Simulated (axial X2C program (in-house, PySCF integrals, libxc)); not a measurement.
# RuP: bond curves with and without spin–orbit coupling, part 2 of 2

Computed with an in-house X2C program for linear molecules on PySCF integrals; all-electron X2C, Ru dyall-cv3z, P dyall-v3z.

**8. PBE0, 2c**

State followed: Ω = 5/2 (excess of +ω over −ω: ω = 5/2). The scan is laid around 2.050 Å, a first estimate of the minimum, and this SCF restarts from the orbitals of the search.

Output at 2.050 Å:

```text
two-component X2C + atomic mean field  PBE0
basis functions 196  fitting functions 963  grid points 5077
iter        total energy     max residual
   1      -4869.934207995     2.07e+00
   2      -4870.243861692     5.86e-03
   3      -4870.242602671     9.18e-03
   4      -4870.243552139     6.86e-03
   5      -4870.244323108     1.37e-03
   6      -4870.244350755     9.80e-05
   7      -4870.244351103     5.11e-05
   8      -4870.244351187     4.90e-05
   9      -4870.244351286     1.71e-05
  10      -4870.244351329     1.01e-05
  11      -4870.244351342     4.87e-06
  12      -4870.244351351     3.01e-06
  13      -4870.244351352     8.82e-07
converged
one-electron -7054.55716354  Coulomb 2173.82254747  exact exchange -38.73950582  xc functional -118.85337919  nuclear repulsion 170.36924839  atomic mean-field constant -2.28609867
```

Along the bond, energies from the lowest point:

```
R (Å)  E (eV)  μ (D)  HOMO (eV)  LUMO (eV)  iterations
1.784  1.1533  -0.89      -5.11      -2.84          95
1.865  0.5179  -2.03      -4.97      -2.95          21
1.927  0.1987  -2.27      -5.06      -3.04          19
1.988  0.0384  -2.47      -5.14      -3.12          19
2.050  0.0000  -2.64      -5.21      -3.20          13
2.122  0.0678  -2.84      -5.29      -3.28          19
2.193  0.2188  -3.04      -5.34      -3.32          17
2.286  0.4878  -3.29      -5.37      -3.33          16
2.398  0.8799  -3.55      -5.39      -3.30          16
2.562  1.4958  -3.81      -5.40      -3.26          21
```

Dipoles are positive if P is the positive end.

Outer spinors at the reference distance:

```csv
ω,occupied,ε (eV),atomic character,λ mixture
1/2,yes,-15.54,"62% P s, 16% Ru d, 11% Ru p",100% σ
-1/2,yes,-15.17,"61% P s, 15% Ru d, 12% Ru p",100% σ
-1/2,yes,-8.89,"76% Ru d, 20% P p","98% π, 2% σ"
1/2,yes,-8.78,"61% Ru d, 28% P p, 6% P s","99% σ, 1% π"
3/2,yes,-8.30,"75% Ru d, 21% P p","99% π, 1% δ"
-3/2,yes,-7.80,98% Ru d,"97% δ, 3% π"
-1/2,yes,-7.67,"49% P p, 38% Ru d, 7% P s","98% σ, 2% π"
5/2,yes,-7.48,99% Ru d,100% δ
1/2,yes,-7.36,"60% Ru d, 33% P p, 2% Ru p","99% π, 1% σ"
-3/2,yes,-7.16,"58% Ru d, 36% P p, 3% Ru p","97% π, 3% δ"
3/2,yes,-6.04,98% Ru d,"98% δ, 2% π"
1/2,yes,-6.04,"45% Ru s, 37% P p, 16% Ru d",100% σ
-1/2,yes,-5.21,"55% P p, 22% Ru d, 15% Ru p","98% π, 2% σ"
3/2,no,-3.20,"51% P p, 24% Ru d, 19% Ru p","99% π, 1% δ"
-1/2,no,-2.83,"45% Ru s, 32% Ru d, 19% P p","98% σ, 2% π"
1/2,no,-2.42,"41% P p, 35% Ru d, 16% Ru p","99% π, 1% σ"
-3/2,no,-2.24,"39% Ru d, 38% P p, 15% Ru p",100% π
```

PBE0 fields in the half plane through the axis: z from -2.4 to 4.2 Å across, distance from the axis 0.15 to 2.25 Å upwards; Ru lies at z = 0 and P at z = 2.050 Å; the ELF is damped to zero where the density is low.

log10 density (e/bohr³). Ten even steps from ' ' (-4.33 ) to '@' (1.72 ):
```
      ......::::::::::::::::::::::........    
    ....::::::::----::::::::::::::::::::....  
  ....::::----------------------------::::....
  ..::::----======================------::::..
....::----====++++++==================----::..
....::--====++******++++++++++++++++====--::::
..::::--==++**######**++++++****++++++==----::
..::::--==++**##@@##****++++##@@##++++==----::
```

ELF. Ten even steps from '0' (0.00 ) to '9' (0.93 ):
```
00000111111111111100000
00001122222222333321000
00011222222344555553200
00011222222356778876420
00001223332467889998641
00001246753478658999752
00001367576474020899863
00001482627460975399973
```

No constants are quoted: the dipole of the solution doesn't run smoothly along the scan, a sign that its character may change, so the fit is set aside.

**9. HF, 2c**

Output at 2.050 Å:

```text
two-component X2C + atomic mean field  HF
basis functions 196  fitting functions 963  grid points 5077
iter        total energy     max residual
   1      -4867.609489606     3.40e-01
   2      -4867.639186913     1.36e-02
   3      -4867.643039486     1.75e-02
   4      -4867.646338809     1.25e-02
   5      -4867.650391308     1.09e-02
   6      -4867.655416735     1.04e-02
   7      -4867.662141001     4.14e-03
   8      -4867.663996947     3.14e-03
   9      -4867.665017993     2.70e-03
  10      -4867.665851763     2.53e-03
  11      -4867.666525023     2.35e-03
  12      -4867.667291579     1.55e-03
  13      -4867.667592799     7.46e-04
  14      -4867.667704760     4.49e-04
  15      -4867.667708455     4.63e-04
  16      -4867.667717793     1.80e-04
  17      -4867.667723006     1.81e-04
  18      -4867.667727841     9.58e-05
  19      -4867.667729971     4.09e-05
  20      -4867.667730819     3.37e-05
  21      -4867.667731146     2.12e-05
  22      -4867.667731267     1.86e-05
  23      -4867.667731331     1.89e-05
  24      -4867.667731349     1.77e-05
  25      -4867.667731489     1.92e-05
  26      -4867.667731494     1.41e-05
  27      -4867.667731498     4.78e-06
  28      -4867.667731501     3.62e-06
  29      -4867.667731501     3.12e-06
  30      -4867.667731502     1.93e-06
converged
one-electron -7051.24261586  Coulomb 2170.62422654  exact exchange -155.13249190  xc functional 0.00000000  nuclear repulsion 170.36924839  atomic mean-field constant -2.28609867
```

No constants are quoted: too few points lie around the minimum for a second fit to confirm the first.

**10. BP86, 2c**

The SCF at the reference distance of 2.050 Å:

```text
two-component X2C + atomic mean field  BP86
basis functions 196  fitting functions 963  grid points 5077
iter        total energy     max residual
   1      -4871.320644335     1.51e-01
   2      -4871.325882080     5.29e-03
   3      -4871.323525216     1.38e-02
   4      -4871.322326624     1.74e-02
   5      -4871.326666010     1.28e-03
   6      -4871.326695926     4.61e-04
   7      -4871.326700066     4.01e-04
   8      -4871.326702162     1.79e-04
   9      -4871.326702815     3.94e-05
  10      -4871.326702841     1.42e-05
  11      -4871.326702846     1.04e-06
  12      -4871.326702846     1.27e-06
converged
one-electron -7054.33909279  Coulomb 2173.57904309  exact exchange 0.00000000  xc functional -158.64980287  nuclear repulsion 170.36924839  atomic mean-field constant -2.28609867
```

No constants are quoted: the dipole of the solution doesn't run smoothly along the scan, a sign that its character may change, so the fit is set aside.

**11. Correlated methods, 2c**

Correlated methods: 13 electrons correlated (frozen shells, counted by type: Ru 4 s, 3 p, 1 d; P 2 s, 1 p), 261 virtual spinors in MP2, 110 natural virtuals in coupled cluster.

Output of the correlated part at 2.050 Å:

```text
correlated 13  virtual 261  natural virtual 110  E(MP2) -0.376429030  MP2 remainder -0.014615733
iter   CCSD correlation   residual
   1     -0.349414766   2.26e-01
   2     -0.366542684   1.31e-01
   3     -0.379181134   7.97e-02
   4     -0.385355956   4.81e-02
   5     -0.390123643   2.92e-02
   6     -0.390857900   1.30e-02
   7     -0.391447655   7.57e-03
   8     -0.391602510   4.22e-03
   9     -0.391610170   2.58e-03
  10     -0.391701121   1.69e-03
  11     -0.391672233   1.40e-03
  12     -0.391711601   1.15e-03
  13     -0.391697728   8.76e-04
  14     -0.391691606   5.92e-04
  15     -0.391691519   3.99e-04
  16     -0.391691765   3.00e-04
  17     -0.391690077   2.36e-04
  18     -0.391692334   1.76e-04
  19     -0.391688758   1.17e-04
  20     -0.391690775   7.67e-05
  21     -0.391689799   4.83e-05
  22     -0.391690252   3.05e-05
  23     -0.391690294   1.85e-05
  24     -0.391690343   1.19e-05
  25     -0.391690245   9.32e-06
  26     -0.391690337   7.51e-06
  27     -0.391690252   5.97e-06
  28     -0.391690376   4.52e-06
  29     -0.391690299   3.32e-06
  30     -0.391690296   2.56e-06
(T) -0.027355468  T1 0.1352  D1 0.2388  max T2 0.094
```

MP2: No constants are quoted: the lowest point is the short end of the scan.

CCSD: No constants are quoted: the scan has only 5 points.

CCSD(T): No constants are quoted: the scan has only 5 points.

**12. A higher determinant, 2c**

State: Ω = 9/2 (excess of +ω over −ω: ω = 1/2, ω = 3/2, ω = 5/2).

Output at the reference distance:

```text
two-component X2C + atomic mean field  PBE0
basis functions 196  fitting functions 963  grid points 5077
iter        total energy     max residual
   1      -4869.931030313     2.07e+00
   2      -4870.240447997     5.86e-03
   3      -4870.239204154     9.09e-03
   4      -4870.240194324     6.61e-03
   5      -4870.240912247     1.41e-03
   6      -4870.240939835     1.05e-04
   7      -4870.240940295     5.77e-05
   8      -4870.240940465     8.10e-05
   9      -4870.240940742     2.25e-05
  10      -4870.240940811     9.94e-06
  11      -4870.240940821     4.33e-06
  12      -4870.240940824     2.31e-06
  13      -4870.240940824     3.17e-07
converged
one-electron -7054.55942289  Coulomb 2173.83088097  exact exchange -38.74065809  xc functional -118.85489053  nuclear repulsion 170.36924839  atomic mean-field constant -2.28609867
```

```
R (Å)  E above the lowest PBE0 point (eV)
1.784                               1.395
1.865                               0.628
1.927                               0.303
1.988                               0.137
2.050                               0.093
2.122                               0.152
2.193                               0.294
2.286                               0.552
2.398                               0.934
```

Re = 2.047 Å, ωe = 523 cm⁻¹, ωexe = 2.23 cm⁻¹, Be = 0.1694 cm⁻¹, μ = -2.65 D.

**13. The 2c curves together**

Energy (eV) of the followed determinant, 2c, from each level's lowest point:

```
R (Å)  PBE0 (dipole not smooth)     HF  MP2 (spin-contaminated)   CCSD  CCSD(T)  BP86 (dipole not smooth)
1.784                     1.153    n/a                      n/a    n/a      n/a                     1.139
1.865                     0.518    n/a                      n/a    n/a      n/a                     0.413
1.927                     0.199    n/a                      n/a    n/a      n/a                     0.126
1.988                     0.038  0.646                    0.000  0.024    0.027                     0.000
2.050                     0.000  0.397                    0.228  0.000    0.000                     0.030
2.122                     0.068  0.199                    0.541  0.087    0.082                     0.065
2.193                     0.219  0.076                    0.852  0.258    0.252                     0.192
2.286                     0.488  0.000                    1.216  0.553    0.553                     0.441
2.398                     0.880  0.003                    1.612    n/a      n/a                     0.806
2.562                     1.496  0.135                    2.132    n/a      n/a                     1.326
```

The whole job took 15 min on 1 thread of Arm Neoverse V1, shared host; peak memory 1.2 GiB.

**14. What came out**

The summary covers parts 1 to 2.

Lowest determinant that the search found at its distance, spin-free: M_S = 3/2, Λ = 3 (beyond closed shells: σα, π+α, δ+α, δ+β, δ-α).

Lowest determinant that the search found at its distance, 2c: Ω = 5/2 (excess of +ω over −ω: ω = 5/2).

| Hamiltonian | level | Re (Å) | ωe (cm⁻¹) | De (eV) | μ (D) |
| --- | --- | --- | --- | --- | --- |
| spin-free | PBE0 | 2.044 | 527 | 2.79 | -2.63 |
| spin-free | CCSD | 2.038 | 548 | 2.13 | n/a |
| spin-free | BP86 | 2.064 | 524 | 3.71 | -2.07 |

Dipoles are positive if P is the positive end. No constants: spin-free HF (too few points lie around the minimum for a second fit to confirm the first); spin-free MP2 (the reference is strongly spin-contaminated); spin-free CCSD(T) (the points don't follow one smooth fit); 2c PBE0 (the dipole of the solution doesn't run smoothly along the scan, a sign that its character may change, so the fit is set aside); 2c HF (too few points lie around the minimum for a second fit to confirm the first); 2c MP2 (the lowest point is the short end of the scan); 2c CCSD (the scan has only 5 points); 2c CCSD(T) (the scan has only 5 points); 2c BP86 (the dipole of the solution doesn't run smoothly along the scan, a sign that its character may change, so the fit is set aside).

In words: Bond lengths run from 2.038 Å (spin-free CCSD) to 2.064 Å (spin-free BP86).

De refers to Ru + P, each in the lowest determinant found, which need not be this curve's own limit. The state is a single determinant with fixed occupations, the lowest that a limited PBE0 search found. De is counted from the lowest determinant-based energies of the atoms at the same level, without counterpoise correction. Coupled cluster ran in a truncated set of natural virtual spinors; the MP2 energy of the rest was added. With several unpaired electrons one determinant need not be a pure state. At some level an empty orbital lies below a filled one. The spin-free determinant is spin-contaminated at some levels. T1 at Re is 0.093 (Lee–Taylor), above the customary mark of 0.02.
